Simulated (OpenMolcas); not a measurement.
# Tc³⁺ among point charges: CASSCF and CASPT2 levels and susceptibility

How does a field of 5 point charges split the states of Tc³⁺, and what χT follows?

The numbers are computed with OpenMolcas 26.06 (state-averaged CASSCF and CASPT2, spin-orbit coupling by RASSI with atomic mean-field integrals), except any that are marked as measured or tabulated.

### Step 1. The system

- Species: Tc³⁺ (technetium, Z = 43, 40 electrons)
- Basis: ANO-RCC-VDZP [6s5p3d1f], 43 functions
- Scalar Hamiltonian: DKH2, point nucleus
- Inactive shells: 1s 2s 2p 3s 3p 3d 4s 4p
- Active space: 4 electrons in 5 orbitals (4d)
- Some configurations of this space: 4d⁴
- Orbitals: optimised for each spin and parity, averaged over all roots

The outer shells:

4d4
```
4d [↑ ][↑ ][↑ ][↑ ][  ]
```

The ion sits among 5 point charges of -1 e arranged as a square pyramid (C4v), 1.85 Å from the ion, with the axial distance 1.906 Å.

The work runs as a chain of OpenMolcas steps in one folder; each step below is one input file. Labels, J, g values, rates, χT and fits are worked out afterwards by a script from the matrices that RASSI stores.

### Step 2. One- and two-electron integrals

The input, a.inp:

```
&GATEWAY
Coord
1

Tc 0.0 0.0 0.0
Basis=ANO-RCC-VDZP
Group=NoSym
NoMove
AngMom=0.0 0.0 0.0
AMFI
XField
5 Angstrom 0
1.850000 0.000000 0.000000 -1.000000
0.000000 1.850000 0.000000 -1.000000
-1.850000 0.000000 0.000000 -1.000000
0.000000 -1.850000 0.000000 -1.000000
0.000000 0.000000 1.905500 -1.000000
&SEWARD
```

Started as:

```
OMP_NUM_THREADS=1 MOLCAS_MEM=1689 MOLCAS_PROJECT=a pymolcas a.inp > a.log
```

Log:

```text
Basis set label: TC.ANO-RCC...6S5P3D1F.

      Electronic valence basis set:
      ------------------
      Associated Effective Charge  43.000000 au
      Associated Actual Charge     43.000000 au
      Nuclear Model: Point charge

      Shell  nPrim  nBasis  Cartesian Spherical Contaminant
         s      21       6        X
         p      18       5        X
         d      13       3                 X
         f       6       1                 X
                  Relativistic Douglas-Kroll-Hess integrals:
                    - DKH order of Hamiltonian: 2
                    - DKH order of Properties : 0
                  Atomic mean-field integrals
```

### Step 3. Reference wave functions, quintets, 5 roots

The input, a.inp:

```
&RASSCF
FileOrb=start.orb
Symmetry=1
Spin=5
nActEl=4 0 0
Inactive=18
Ras2=5
CIRoot=5 5 1
SDav=5
CIMx=300
Iter=120 100
PrWF=0.3
OrbListing=Nothing
MaxOrb=0
>>> COPY $Project.JobIph JOB001
```

start.orb holds the contracted functions of the basis, ordered by shell, or the orbitals of the step before.

Log, shortened:

```text
[...]
      Number of active orbitals                  5
[...]
      Spin quantum number                      2.0
[...]
      Active orbitals                            5
[...]
      Number of CSFs                             5
      Number of root(s) required                 5
[...]
      Convergence after 10 iterations
[...]
      Natural orbitals and occupation numbers for root  1
      sym 1:   1.000000   1.000000   1.000000   1.000000   0.000000
      Natural orbitals and occupation numbers for root  2
      sym 1:  -0.000000   1.000000   1.000000   1.000000   1.000000
      Natural orbitals and occupation numbers for root  3
      sym 1:   1.000000   1.000000  -0.000000   1.000000   1.000000
::    RASSCF root number  1 Total energy:  -4285.02577586
::    RASSCF root number  2 Total energy:  -4284.99071898
::    RASSCF root number  3 Total energy:  -4284.97300664
::    RASSCF root number  4 Total energy:  -4284.96621101
::    RASSCF root number  5 Total energy:  -4284.96621101
```

### Step 4. CASSCF: triplets, 45 roots

The input, a.inp:

```
&RASSCF
FileOrb=start.orb
Symmetry=1
Spin=3
nActEl=4 0 0
Inactive=18
Ras2=5
CIRoot=45 45 1
SDav=45
CIMx=300
Iter=120 100
PrWF=0.3
OrbListing=Nothing
MaxOrb=0
>>> COPY $Project.JobIph JOB002
```

Log, shortened:

```text
[...]
      Number of active orbitals                  5
[...]
      Spin quantum number                      1.0
[...]
      Active orbitals                            5
[...]
      Number of CSFs                            45
      Number of root(s) required                45
[...]
      Convergence after  7 iterations
[...]
      Natural orbitals and occupation numbers for root  1
      sym 1:   0.999482   1.749634   0.028881   0.990564   0.231440
      Natural orbitals and occupation numbers for root  2
      sym 1:   0.231440   0.990564   0.999482   1.749634   0.028881
      Natural orbitals and occupation numbers for root  3
      sym 1:   1.007638   0.992272   0.976599   0.992272   0.031218
::    RASSCF root number  1 Total energy:  -4284.94591617
::    RASSCF root number  2 Total energy:  -4284.94591617
::    RASSCF root number  3 Total energy:  -4284.94046719
[...]
::    RASSCF root number 27 Total energy:  -4284.87755737
::    RASSCF root number 28 Total energy:  -4284.86481027
::    RASSCF root number 29 Total energy:  -4284.85983279
::    RASSCF root number 30 Total energy:  -4284.85983279
```

### Step 5. Reference wave functions, singlets, 50 roots

The input, a.inp:

```
&RASSCF
FileOrb=start.orb
Symmetry=1
Spin=1
nActEl=4 0 0
Inactive=18
Ras2=5
CIRoot=50 50 1
SDav=50
CIMx=300
Iter=120 100
PrWF=0.3
OrbListing=Nothing
MaxOrb=0
>>> COPY $Project.JobIph JOB003
```

Log, shortened:

```text
[...]
      Number of active orbitals                  5
[...]
      Spin quantum number                      0.0
[...]
      Active orbitals                            5
[...]
      Number of CSFs                            50
      Number of root(s) required                50
[...]
      Convergence after  7 iterations
[...]
      Natural orbitals and occupation numbers for root  1
      sym 1:   0.479167   1.580744   0.094517   1.580744   0.264827
      Natural orbitals and occupation numbers for root  2
      sym 1:   0.982759   1.649705   0.312508   1.011476   0.043553
      Natural orbitals and occupation numbers for root  3
      sym 1:   0.982759   1.011476   0.043553   1.649705   0.312508
::    RASSCF root number  1 Total energy:  -4284.91065398
::    RASSCF root number  2 Total energy:  -4284.90854280
::    RASSCF root number  3 Total energy:  -4284.90854280
[...]
::    RASSCF root number 27 Total energy:  -4284.83138739
::    RASSCF root number 28 Total energy:  -4284.82384870
::    RASSCF root number 29 Total energy:  -4284.82060119
::    RASSCF root number 30 Total energy:  -4284.82060119
```

### Step 6. RASSI: spin-orbit coupling between the states

The input, a.inp:

```
&RASSI
NrOfJobIphs=3 5 45 50
1 2 3 4 5
1 2 3 4 5 6 7 8 9 10 11 12 13 14 15 16 17 18 19 20 21 22 23 24 25 26 27
28 29 30 31 32 33 34 35 36 37 38 39 40 41 42 43 44 45
1 2 3 4 5 6 7 8 9 10 11 12 13 14 15 16 17 18 19 20 21 22 23 24 25 26 27
28 29 30 31 32 33 34 35 36 37 38 39 40 41 42 43 44 45 46 47 48 49 50
IphNames
JOB001
JOB002
JOB003
EJob
SpinOrbit
DIPRint=1.0
SOCoupling=1000.0
Subsets=2
Property=9
'ANGMOM' 1 'ANGMOM' 2 'ANGMOM' 3 'MLTPL  1' 1 'MLTPL  1' 2 'MLTPL  1' 3
'AMFI' 1 'AMFI' 2 'AMFI' 3
SOProperty=3
'ANGMOM' 1 'ANGMOM' 2 'ANGMOM' 3
```

Log, shortened:

```text
SPIN-FREE ENERGIES:
  (Shifted by EMIN (a.u.) =      -4285.0257758599)
 SF State       Relative EMIN(au)   Rel lowest level(eV)    D:o, cm**(-1)      L_eff
     1             0.0000000000        0.0000000000              0.0000         2.0
     2             0.0350568791        0.9539462778           7694.0956         2.0
     3             0.0527692194        1.4359236104          11581.5050         2.0
     4             0.0595648508        1.6208421630          13072.9737         2.0
     5             0.0595648508        1.6208421630          13072.9737         2.0
     6             0.0798596866        2.1730927764          17527.1753         4.2
     7             0.0798596866        2.1730927764          17527.1753         4.2
     8             0.0853086675        2.3213671017          18723.0884         4.6
     9             0.0858933320        2.3372766333          18851.4074         4.5
    10             0.0948285690        2.5804168174          20812.4652         4.4
[...]
Eigenvalues of complex Hamiltonian:
   -----------------------------------
  (Shifted by EMIN (a.u.) =      -4285.0257758599)
 SO State       Relative EMIN(au)   Rel lowest level(eV)    D:o, cm**(-1)     J-value
     1            -0.0014965915        0.0000000000              0.0000         1.5
     2            -0.0014809334        0.0004260770              3.4365         1.5
     3            -0.0008596682        0.0173315664            139.7885         2.1
     4            -0.0008596682        0.0173315665            139.7885         2.1
     5            -0.0006472866        0.0231107644            186.4009         2.3
     6             0.0340689654        0.9677881066           7805.7375         2.2
     7             0.0342378432        0.9723835031           7842.8019         2.0
     8             0.0342378432        0.9723835031           7842.8019         2.0
     9             0.0347284189        0.9857327481           7950.4708         1.5
    10             0.0347571486        0.9865145229           7956.7762         1.5
    11             0.0488960694        1.3712541586          11059.9107         1.7
[...]
```

These steps: 31 s of run time, 1 thread, shared host.

States without spin-orbit coupling:

| state | degeneracy | E (cm-1) | free-ion L (%) |
| --- | --- | --- | --- |
| quintet | 1 | 0 | D (100) |
| quintet | 1 | 7694 | D (100) |
| quintet | 1 | 11582 | D (100) |
| quintet | 2 | 13073 | D (100) |
| triplet | 2 | 17527 | H (57) |
| triplet | 1 | 18723 | H (71) |
| triplet | 1 | 18851 | H (71) |
| triplet | 1 | 20812 | H (49) |
| triplet | 2 | 22014 | F (39) |
| triplet | 1 | 22175 | F (56) |
| triplet | 1 | 23506 | P (50) |
| triplet | 2 | 23846 | P (45) |
| singlet | 1 | 25266 | I (80) |
| triplet | 1 | 25387 | H (56) |
| singlet | 2 | 25730 | I (75) |
| triplet | 2 | 25938 | H (48) |
| triplet | 1 | 26241 | H (78) |
| triplet | 1 | 26533 | F (37) |
| singlet | 1 | 26699 | I (87) |
| singlet | 1 | 28391 | G (42) |
| triplet | 1 | 28685 | G (58) |
| triplet | 2 | 28690 | H (42) |
| singlet | 1 | 29849 | G (82) |
| triplet | 2 | 29966 | F (56) |

With spin-orbit coupling:

```json
{"E (cm-1)": "0.0", "Degeneracy": "1", "2S+1": "5", "g": ""}
{"E (cm-1)": "3.4", "Degeneracy": "1", "2S+1": "5", "g": ""}
{"E (cm-1)": "139.8", "Degeneracy": "2", "2S+1": "5", "g": "0.00 0.00 3.45"}
{"E (cm-1)": "186.4", "Degeneracy": "1", "2S+1": "5", "g": ""}
{"E (cm-1)": "7806", "Degeneracy": "1", "2S+1": "5", "g": ""}
{"E (cm-1)": "7843", "Degeneracy": "2", "2S+1": "5", "g": "0.00 0.00 4.53"}
{"E (cm-1)": "7950", "Degeneracy": "1", "2S+1": "5", "g": ""}
{"E (cm-1)": "7957", "Degeneracy": "1", "2S+1": "5", "g": ""}
{"E (cm-1)": "11060", "Degeneracy": "1", "2S+1": "5", "g": ""}
{"E (cm-1)": "11173", "Degeneracy": "2", "2S+1": "5", "g": "0.00 0.00 4.02"}
{"E (cm-1)": "11570", "Degeneracy": "1", "2S+1": "5", "g": ""}
{"E (cm-1)": "11576", "Degeneracy": "1", "2S+1": "5", "g": ""}
{"E (cm-1)": "12897", "Degeneracy": "2", "2S+1": "5", "g": "0.00 0.00 5.30"}
{"E (cm-1)": "13016", "Degeneracy": "1", "2S+1": "5", "g": ""}
{"E (cm-1)": "13475", "Degeneracy": "1", "2S+1": "5", "g": ""}
{"E (cm-1)": "13530", "Degeneracy": "2", "2S+1": "5", "g": "0.00 0.00 2.60"}
{"E (cm-1)": "13628", "Degeneracy": "1", "2S+1": "5", "g": ""}
{"E (cm-1)": "13640", "Degeneracy": "1", "2S+1": "5", "g": ""}
{"E (cm-1)": "13737", "Degeneracy": "2", "2S+1": "5", "g": "0.00 0.00 9.96"}
{"E (cm-1)": "17128", "Degeneracy": "1", "2S+1": "3", "g": ""}
{"E (cm-1)": "17455", "Degeneracy": "1", "2S+1": "3", "g": ""}
{"E (cm-1)": "17623", "Degeneracy": "2", "2S+1": "3", "g": "0.00 0.00 1.98"}
{"E (cm-1)": "17805", "Degeneracy": "1", "2S+1": "3", "g": ""}
{"E (cm-1)": "17916", "Degeneracy": "1", "2S+1": "3", "g": ""}
```

The table of states holds 24 of 76 computed; the rest, higher up, is left out. Principal g values are given for doublets only; a zero marks a field direction without first-order Zeeman splitting.

Powder χT (cm³ K/mol): 1.04 at 2 K, 1.44 at 5 K, 1.57 at 10 K, 1.69 at 20 K, 1.97 at 50 K, 2.29 at 100 K, 2.44 at 150 K, 2.52 at 200 K, 2.57 at 250 K, 2.60 at 300 K.

(Part 1 of 2 ends here.)

Time and hardware: of two timed runs behind this, the shorter took 10 s of wall time and the longer 31 s, on one thread (processor not recorded).
